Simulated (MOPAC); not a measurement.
# CH6SSn (SMILES [CH3][SnH2][SH]): AM1 (COSMO dmso)

Aim: the adiabatic singlet–triplet gap of CH6SSn at AM1 (COSMO dmso), from 2 runs. 

The results are computed with MOPAC 23.2.5.

9 further runs of the same task are left out: 7 that didn't finish, 2 set aside as unsound or not needed.

**1. Starting point**

CH6SSn has 9 atoms, charge 0, and is taken as a singlet. SMILES: `[CH3][SnH2][SH]`. Geometry: a GFN2-xTB relaxation, a rough one for these elements and not checked as a minimum. This is one conformer, not always the lowest. The run starts from this shape.

Bond lengths: C1–Sn2 2.174 Å, Sn2–S3 2.405 Å, C1–H4 1.084 Å, C1–H5 1.085 Å, C1–H6 1.082 Å, Sn2–H7 1.684 Å, Sn2–H8 1.696 Å, S3–H9 1.323 Å. Some angles: C1–Sn2–S3 110.2°, C1–Sn2–H7 113.3°, C1–Sn2–H8 112.3°, S3–Sn2–H7 105.1°, S3–Sn2–H8 108.9°, Sn2–C1–H4 109.6°, Sn2–C1–H5 109.9°, Sn2–C1–H6 110.0°, Sn2–S3–H9 95.1°, H7–Sn2–H8 106.7°.

**2. A geometry optimisation at AM1 (COSMO dmso)**

Input file mol.sdf:

```

     RDKit          3D

  9  8  0  0  0  0  0  0  0  0999 V2000
   -0.9891    0.8028   -0.5626 C   0  0  0  0  0  0  0  0  0  0  0  0
    0.5686   -0.6817   -0.2560 Sn  0  0  0  0  0  4  0  0  0  0  0  0
    1.7860   -0.2056    1.7631 S   0  0  0  0  0  0  0  0  0  0  0  0
   -0.5430    1.7879   -0.6343 H   0  0  0  0  0  0  0  0  0  0  0  0
   -1.6824    0.7872    0.2714 H   0  0  0  0  0  0  0  0  0  0  0  0
   -1.5293    0.5884   -1.4750 H   0  0  0  0  0  0  0  0  0  0  0  0
    1.7299   -0.6902   -1.4751 H   0  0  0  0  0  0  0  0  0  0  0  0
   -0.0531   -2.2568   -0.1645 H   0  0  0  0  0  0  0  0  0  0  0  0
    0.7124   -0.1320    2.5331 H   0  0  0  0  0  0  0  0  0  0  0  0
  2  1  1  0
  3  2  1  0
  4  1  1  0
  5  1  1  0
  6  1  1  0
  7  2  1  0
  8  2  1  0
  9  3  1  0
M  END
$$$$
```

Input file mol.mop:

```
AM1 RELSCF=0.01 EF LET GNORM=0 EPS=46.8 CYCLES=150 AUX(PRECISION=9) THREADS=1


C  -0.98910 1  0.80280 1 -0.56260 1
Sn  0.56860 1 -0.68170 1 -0.25600 1
S   1.78600 1 -0.20560 1  1.76310 1
H  -0.54300 1  1.78790 1 -0.63430 1
H  -1.68240 1  0.78720 1  0.27140 1
H  -1.52930 1  0.58840 1 -1.47500 1
H   1.72990 1 -0.69020 1 -1.47510 1
H  -0.05310 1 -2.25680 1 -0.16450 1
H   0.71240 1 -0.13200 1  2.53310 1
```

Launch:

```bash
$ obabel mol.sdf -omop -xk "AM1 RELSCF=0.01 EF LET GNORM=0 EPS=46.8 CYCLES=150 AUX(PRECISION=9) THREADS=1" -O mol.mop
$ mopac mol.mop
```

mol.out:

```text
MOPAC v23.2.5
AM1 CALCULATION RESULTS

 *  AM1        - The AM1 Hamiltonian to be used
 *  EPS=46.8   - USE COSMO IMPLICIT SOLVATION MODEL
 *  LET        - OVERRIDE SOME SAFETY CHECKS
 *  EF         - USE EF ROUTINE FOR MINIMUM SEARCH
 *  THREADS=1  - MULTI-THREADING NOT USED
 *  CYCLES=    - DO A MAXIMUM OF 150 STEPS
 *  GNORM      - EXIT WHEN GRADIENT NORM DROPS BELOW 0.000
 *  RELSCF     - DEFAULT SCF CRITERION MULTIPLIED BY 0.0100
 *              (DEFAULT SCF CRITERION = 0.00010)
 *  AUX        - OUTPUT AUXILIARY INFORMATION
AM1 RELSCF=0.01 EF LET GNORM=0 EPS=46.8 CYCLES=150 AUX(PRECISION=9) THREADS=1

   ATOM   CHEMICAL          X               Y               Z
  NUMBER   SYMBOL      (ANGSTROMS)     (ANGSTROMS)     (ANGSTROMS)

     1       C         -0.98910000  *   0.80280000  *  -0.56260000  *
     2      Sn          0.56860000  *  -0.68170000  *  -0.25600000  *
     3       S          1.78600000  *  -0.20560000  *   1.76310000  *
     4       H         -0.54300000  *   1.78790000  *  -0.63430000  *
     5       H         -1.68240000  *   0.78720000  *   0.27140000  *
     6       H         -1.52930000  *   0.58840000  *  -1.47500000  *
     7       H          1.72990000  *  -0.69020000  *  -1.47510000  *
     8       H         -0.05310000  *  -2.25680000  *  -0.16450000  *
     9       H          0.71240000  *  -0.13200000  *   2.53310000  *

          CARTESIAN COORDINATES

    NO.       ATOM           X           Y           Z

     1         C         -0.9891      0.8028     -0.5626
     2        Sn          0.5686     -0.6817     -0.2560
     3         S          1.7860     -0.2056      1.7631
     4         H         -0.5430      1.7879     -0.6343
     5         H         -1.6824      0.7872      0.2714
     6         H         -1.5293      0.5884     -1.4750
     7         H          1.7299     -0.6902     -1.4751
     8         H         -0.0531     -2.2568     -0.1645
     9         H          0.7124     -0.1320      2.5331

           Empirical Formula: C H6 Sn S  =     9 atoms

      MOLECULAR POINT GROUP   :   C1

      RHF CALCULATION, NO. OF DOUBLY OCCUPIED LEVELS = 10

          Geometry optimization using EF
  SCF CRITERION =    0.1000E-05

          DIAGONAL MATRIX USED AS START HESSIAN

 CYCLE:     1 TIME:   0.012 TIME LEFT:  2.00D  GRAD.:    94.645 HEAT:  16.31082
 CYCLE:     2 TIME:   0.008 TIME LEFT:  2.00D  GRAD.:    83.047 HEAT:  11.93199
 CYCLE:     3 TIME:   0.004 TIME LEFT:  2.00D  GRAD.:   109.505 HEAT:  10.95101
 CYCLE:     4 TIME:   0.008 TIME LEFT:  2.00D  GRAD.:   103.468 HEAT:  10.80058
 CYCLE:     5 TIME:   0.004 TIME LEFT:  2.00D  GRAD.:    49.367 HEAT:  7.806606
 CYCLE:     6 TIME:   0.008 TIME LEFT:  2.00D  GRAD.:    35.297 HEAT:  7.064544
 CYCLE:     7 TIME:   0.004 TIME LEFT:  2.00D  GRAD.:    14.184 HEAT:  6.618140
 CYCLE:     8 TIME:   0.008 TIME LEFT:  2.00D  GRAD.:     9.725 HEAT:  6.471393
 CYCLE:     9 TIME:   0.004 TIME LEFT:  2.00D  GRAD.:     8.216 HEAT:  6.376141
 CYCLE:    10 TIME:   0.004 TIME LEFT:  2.00D  GRAD.:     5.966 HEAT:  6.348827
 CYCLE:    11 TIME:   0.008 TIME LEFT:  2.00D  GRAD.:     3.415 HEAT:  6.214322
 CYCLE:    12 TIME:   0.008 TIME LEFT:  2.00D  GRAD.:     2.708 HEAT:  6.183264
 CYCLE:    13 TIME:   0.004 TIME LEFT:  2.00D  GRAD.:     3.440 HEAT:  6.170331
 CYCLE:    14 TIME:   0.008 TIME LEFT:  2.00D  GRAD.:     3.661 HEAT:  6.182487
 CYCLE:    15 TIME:   0.008 TIME LEFT:  2.00D  GRAD.:     2.787 HEAT:  6.187197
 CYCLE:    16 TIME:   0.004 TIME LEFT:  2.00D  GRAD.:     2.036 HEAT:  6.176632
 CYCLE:    17 TIME:   0.008 TIME LEFT:  2.00D  GRAD.:     2.262 HEAT:  6.124781
 CYCLE:    18 TIME:   0.004 TIME LEFT:  2.00D  GRAD.:     1.673 HEAT:  6.122343
 CYCLE:    19 TIME:   0.008 TIME LEFT:  2.00D  GRAD.:     2.321 HEAT:  6.032395
 CYCLE:    20 TIME:   0.004 TIME LEFT:  2.00D  GRAD.:     1.803 HEAT:  6.023010
 CYCLE:    21 TIME:   0.008 TIME LEFT:  2.00D  GRAD.:     1.028 HEAT:  5.981169
 CYCLE:    22 TIME:   0.004 TIME LEFT:  2.00D  GRAD.:     0.883 HEAT:  6.013779
 CYCLE:    23 TIME:   0.008 TIME LEFT:  2.00D  GRAD.:     0.769 HEAT:  6.000985
 CYCLE:    24 TIME:   0.004 TIME LEFT:  2.00D  GRAD.:     0.449 HEAT:  5.998469
 CYCLE:    25 TIME:   0.004 TIME LEFT:  2.00D  GRAD.:     0.347 HEAT:  5.996474
 CYCLE:    26 TIME:   0.008 TIME LEFT:  2.00D  GRAD.:     0.372 HEAT:  5.995608
 CYCLE:    27 TIME:   0.004 TIME LEFT:  2.00D  GRAD.:     0.551 HEAT:  5.986802
 CYCLE:    28 TIME:   0.008 TIME LEFT:  2.00D  GRAD.:     0.564 HEAT:  5.985231
 CYCLE:    29 TIME:   0.004 TIME LEFT:  2.00D  GRAD.:     0.572 HEAT:  5.995042
 CYCLE:    30 TIME:   0.008 TIME LEFT:  2.00D  GRAD.:     0.502 HEAT:  5.995886
 CYCLE:    31 TIME:   0.004 TIME LEFT:  2.00D  GRAD.:     0.417 HEAT:  5.984777
 CYCLE:    32 TIME:   0.004 TIME LEFT:  2.00D  GRAD.:     0.332 HEAT:  5.984532
 CYCLE:    33 TIME:   0.008 TIME LEFT:  2.00D  GRAD.:     0.450 HEAT:  5.948038
 CYCLE:    34 TIME:   0.004 TIME LEFT:  2.00D  GRAD.:     0.298 HEAT:  5.948714
 CYCLE:    35 TIME:   0.008 TIME LEFT:  2.00D  GRAD.:     0.324 HEAT:  5.951365
 CYCLE:    36 TIME:   0.004 TIME LEFT:  2.00D  GRAD.:     0.328 HEAT:  5.951329
 CYCLE:    37 TIME:   0.004 TIME LEFT:  2.00D  GRAD.:     0.367 HEAT:  5.951705
 CYCLE:    38 TIME:   0.008 TIME LEFT:  2.00D  GRAD.:     0.395 HEAT:  5.951224
 CYCLE:    39 TIME:   0.004 TIME LEFT:  2.00D  GRAD.:     0.458 HEAT:  6.017693
 CYCLE:    40 TIME:   0.008 TIME LEFT:  2.00D  GRAD.:     0.356 HEAT:  6.010632
 CYCLE:    41 TIME:   0.004 TIME LEFT:  2.00D  GRAD.:     0.644 HEAT:  5.925476
 CYCLE:    42 TIME:   0.004 TIME LEFT:  2.00D  GRAD.:     0.773 HEAT:  5.944987
 CYCLE:    43 TIME:   0.008 TIME LEFT:  2.00D  GRAD.:     0.567 HEAT:  6.006964
 CYCLE:    44 TIME:   0.008 TIME LEFT:  2.00D  GRAD.:     0.544 HEAT:  6.010573
 CYCLE:    45 TIME:   0.004 TIME LEFT:  2.00D  GRAD.:     0.333 HEAT:  6.018008
 CYCLE:    46 TIME:   0.004 TIME LEFT:  2.00D  GRAD.:     0.187 HEAT:  6.012313
 CYCLE:    47 TIME:   0.008 TIME LEFT:  2.00D  GRAD.:     0.175 HEAT:  6.015068
 CYCLE:    48 TIME:   0.004 TIME LEFT:  2.00D  GRAD.:     0.459 HEAT:  5.878014
 CYCLE:    49 TIME:   0.004 TIME LEFT:  2.00D  GRAD.:     0.437 HEAT:  5.876661
 CYCLE:    50 TIME:   0.008 TIME LEFT:  2.00D  GRAD.:     0.954 HEAT:  6.078635
 CYCLE:    51 TIME:   0.004 TIME LEFT:  2.00D  GRAD.:     0.343 HEAT:  6.010557
 CYCLE:    52 TIME:   0.008 TIME LEFT:  2.00D  GRAD.:     0.403 HEAT:  5.874839
 CYCLE:    53 TIME:   0.004 TIME LEFT:  2.00D  GRAD.:     0.320 HEAT:  5.868646
 CYCLE:    54 TIME:   0.008 TIME LEFT:  2.00D  GRAD.:     0.755 HEAT:  6.074202
 CYCLE:    55 TIME:   0.004 TIME LEFT:  2.00D  GRAD.:     0.341 HEAT:  5.893019
 CYCLE:    56 TIME:   0.008 TIME LEFT:  2.00D  GRAD.:     0.300 HEAT:  6.003869
 CYCLE:    57 TIME:   0.004 TIME LEFT:  2.00D  GRAD.:     0.363 HEAT:  5.999255
 CYCLE:    58 TIME:   0.008 TIME LEFT:  2.00D  GRAD.:     0.213 HEAT:  5.885071
 CYCLE:    59 TIME:   0.004 TIME LEFT:  2.00D  GRAD.:     0.223 HEAT:  5.885321
 CYCLE:    60 TIME:   0.008 TIME LEFT:  2.00D  GRAD.:     0.264 HEAT:  5.885748
 CYCLE:    61 TIME:   0.004 TIME LEFT:  2.00D  GRAD.:     0.380 HEAT:  5.872430
 CYCLE:    62 TIME:   0.004 TIME LEFT:  2.00D  GRAD.:     0.275 HEAT:  5.948454
 CYCLE:    63 TIME:   0.008 TIME LEFT:  2.00D  GRAD.:     0.241 HEAT:  5.937679
 CYCLE:    64 TIME:   0.004 TIME LEFT:  2.00D  GRAD.:     0.262 HEAT:  5.952702
 CYCLE:    65 TIME:   0.008 TIME LEFT:  2.00D  GRAD.:     0.246 HEAT:  5.936633
 CYCLE:    66 TIME:   0.004 TIME LEFT:  2.00D  GRAD.:     0.233 HEAT:  5.891568
 CYCLE:    67 TIME:   0.008 TIME LEFT:  2.00D  GRAD.:     0.231 HEAT:  5.891818
 CYCLE:    68 TIME:   0.004 TIME LEFT:  2.00D  GRAD.:     1.266 HEAT:  5.847645
 CYCLE:    69 TIME:   0.004 TIME LEFT:  2.00D  GRAD.:     0.341 HEAT:  5.842733
 CYCLE:    70 TIME:   0.008 TIME LEFT:  2.00D  GRAD.:     3.624 HEAT:  5.956233
 CYCLE:    71 TIME:   0.004 TIME LEFT:  2.00D  GRAD.:     0.784 HEAT:  5.838238
 CYCLE:    72 TIME:   0.008 TIME LEFT:  2.00D  GRAD.:     1.767 HEAT:  5.794590
 CYCLE:    73 TIME:   0.004 TIME LEFT:  2.00D  GRAD.:     0.789 HEAT:  5.852175
 CYCLE:    74 TIME:   0.008 TIME LEFT:  2.00D  GRAD.:     0.874 HEAT:  5.934471
 CYCLE:    75 TIME:   0.004 TIME LEFT:  2.00D  GRAD.:     0.683 HEAT:  5.954359
 CYCLE:    76 TIME:   0.008 TIME LEFT:  2.00D  GRAD.:     1.191 HEAT:  5.899887
 CYCLE:    77 TIME:   0.004 TIME LEFT:  2.00D  GRAD.:     0.815 HEAT:  5.902237
 CYCLE:    78 TIME:   0.004 TIME LEFT:  2.00D  GRAD.:     0.713 HEAT:  5.988854
 CYCLE:    79 TIME:   0.008 TIME LEFT:  2.00D  GRAD.:     1.089 HEAT:  5.965140
 CYCLE:    80 TIME:   0.004 TIME LEFT:  2.00D  GRAD.:     0.900 HEAT:  5.968315
 CYCLE:    81 TIME:   0.008 TIME LEFT:  2.00D  GRAD.:     1.165 HEAT:  5.998478
 CYCLE:    82 TIME:   0.004 TIME LEFT:  2.00D  GRAD.:     0.748 HEAT:  5.927011
 CYCLE:    83 TIME:   0.008 TIME LEFT:  2.00D  GRAD.:     0.566 HEAT:  5.899928
 CYCLE:    84 TIME:   0.004 TIME LEFT:  2.00D  GRAD.:     0.548 HEAT:  5.905412
 CYCLE:    85 TIME:   0.004 TIME LEFT:  2.00D  GRAD.:     1.004 HEAT:  5.935197
 CYCLE:    86 TIME:   0.008 TIME LEFT:  2.00D  GRAD.:     1.034 HEAT:  5.936040
 CYCLE:    87 TIME:   0.004 TIME LEFT:  2.00D  GRAD.:     0.951 HEAT:  5.929597
 CYCLE:    88 TIME:   0.008 TIME LEFT:  2.00D  GRAD.:     1.324 HEAT:  5.932772
 CYCLE:    89 TIME:   0.004 TIME LEFT:  2.00D  GRAD.:     1.306 HEAT:  5.957812

 HEAT OF FORMATION IS ESSENTIALLY STATIONARY

 -------------------------------------------------------------------------------
 AM1 RELSCF=0.01 EF LET GNORM=0 EPS=46.8 CYCLES=150 AUX(PRECISION=9) THREADS=1

     GEOMETRY OPTIMISED USING EIGENVECTOR FOLLOWING (EF).
     SCF FIELD WAS ACHIEVED

                              AM1 CALCULATION

          FINAL HEAT OF FORMATION =          5.95781 KCAL/MOL =      24.92749 KJ/MOL
          VAN DER WAALS AREA      =        130.20 SQUARE ANGSTROMS

          DIELECTRIC ENERGY       =         -1.05205 EV
          COSMO AREA              =        130.20 SQUARE ANGSTROMS
          COSMO VOLUME            =        123.33 CUBIC ANGSTROMS

          GRADIENT NORM           =          1.30596          =       0.43532 PER ATOM
          IONIZATION POTENTIAL    =          9.191611 EV
          HOMO LUMO ENERGIES (EV) =         -9.192 -0.070
          NO. OF FILLED LEVELS    =         10
          MOLECULAR WEIGHT        =        168.8084         POINT GROUP:  C1

          MOLECULAR DIMENSIONS (Angstroms)

            Atom       Atom       Distance
            H     9    H     6     4.96472
            H     5    H     7     4.06851
            H     4    H     8     3.59519

          SCF CALCULATIONS        =         91

          WALL-CLOCK TIME         =      0.527 SECONDS
          COMPUTATION TIME        =      0.433 SECONDS

   ATOM   CHEMICAL          X               Y               Z
  NUMBER   SYMBOL      (ANGSTROMS)     (ANGSTROMS)     (ANGSTROMS)

     1       C         -0.90686976  *   0.78586700  *  -0.51494855  *
     2      Sn          0.50015106  *  -0.74486807  *  -0.40509039  *
     3       S          1.80304120  *  -0.05954340  *   1.90759578  *
     4       H         -0.42180196  *   1.78673922  *  -0.54060823  *
     5       H         -1.61395680  *   0.76759517  *   0.34352658  *
     6       H         -1.49906105  *   0.66578908  *  -1.45173045  *
     7       H          1.78650272  *  -0.60641570  *  -1.45389983  *
     8       H         -0.10717008  *  -2.24024634  *   0.00032719  *
     9       H          0.85279904  *  -0.36877324  *   2.79642957  *

                             CARTESIAN COORDINATES

   1    C       -0.906869757     0.785866996    -0.514948549
   2   Sn        0.500151063    -0.744868070    -0.405090388
   3    S        1.803041204    -0.059543402     1.907595778
   4    H       -0.421801957     1.786739225    -0.540608235
   5    H       -1.613956803     0.767595174     0.343526578
   6    H       -1.499061052     0.665789076    -1.451730449
   7    H        1.786502719    -0.606415696    -1.453899829
   8    H       -0.107170084    -2.240246345     0.000327194
   9    H        0.852799041    -0.368773241     2.796429572

           Empirical Formula: C H6 Sn S  =     9 atoms

      MOLECULAR POINT GROUP   :   C1

                  EIGENVALUES
 -28.28625 -17.82739 -15.06259 -13.14371 -12.99497 -12.63195 -10.53998 -10.20583
  -9.89786  -9.19161  -0.07048   2.19844   3.80826   4.90648   5.03422   5.30061
   6.05481   6.25211

              NET ATOMIC CHARGES AND DIPOLE CONTRIBUTIONS

  ATOM NO.   TYPE          CHARGE      No. of ELECS.   s-Pop       p-Pop
    1          C          -0.717474        4.7175     1.28105     3.43643
    2         Sn           2.049302        1.9507     1.10307     0.84763
    3          S          -0.952267        6.9523     1.92084     5.03142
    4          H           0.082671        0.9173     0.91733
    5          H           0.081965        0.9180     0.91804
    6          H           0.087296        0.9127     0.91270
    7          H          -0.401908        1.4019     1.40191
    8          H          -0.403256        1.4033     1.40326
    9          H           0.173670        0.8263     0.82633
 DIPOLE           X         Y         Z       TOTAL
 POINT-CHG.    -4.160    -3.275    -6.487     8.373
 HYBRID        -1.471     0.578     0.587     1.686
 SUM           -5.631    -2.696    -5.901     8.590

          ATOMIC ORBITAL ELECTRON POPULATIONS

     Atom    s        px        py        pz
    1  C   1.28105   1.18828   1.21148   1.03666
    2 Sn   1.10307   0.30252   0.32805   0.21706
    3  S   1.92084   1.53503   1.93580   1.56060
    4  H   0.91733
    5  H   0.91804
    6  H   0.91270
    7  H   1.40191
    8  H   1.40326
    9  H   0.82633

 *                    *
 * JOB ENDED NORMALLY *
 *                    *

 TOTAL JOB TIME:             0.54 SECONDS

 == MOPAC DONE ==
```

It took 0.57 s on 1 thread of AMD EPYC 7R43 (Zen 3), shared host.

Step by step:

```tsv
step	energy from the first frame kept (eV)	largest force (eV/Å)
0	0.0000	2.7746
4	-0.3688	1.3975
8	-0.4308	0.1664
12	-0.4397	0.0756
16	-0.4417	0.0481
20	-0.4479	0.0296
24	-0.4473	0.0078
28	-0.4473	0.0198
32	-0.4494	0.0092
36	-0.4492	0.0105
40	-0.4504	0.0141
44	-0.4463	0.0072
48	-0.4525	0.0130
52	-0.4528	0.0095
56	-0.4472	0.0105
60	-0.4527	0.0117
64	-0.4499	0.0060
68	-0.4539	0.0105
72	-0.4535	0.0217
76	-0.4514	0.0230
80	-0.4472	0.0259
84	-0.4499	0.0272
88	-0.4489	0.0407
```

After the run. Bond lengths: C1–Sn2 2.082 Å, Sn2–S3 2.741 Å, C1–H4 1.113 Å, C1–H5 1.112 Å, C1–H6 1.115 Å, Sn2–H7 1.665 Å, Sn2–H8 1.664 Å, S3–H9 1.337 Å. Some angles: C1–Sn2–S3 100.5°, C1–Sn2–H7 115.3°, C1–Sn2–H8 115.3°, S3–Sn2–H7 98.2°, S3–Sn2–H8 101.1°, Sn2–C1–H4 111.6°, Sn2–C1–H5 112.1°, Sn2–C1–H6 108.9°, Sn2–S3–H9 99.5°, H7–Sn2–H8 120.7°.

(Part 1 of 2 ends here.)
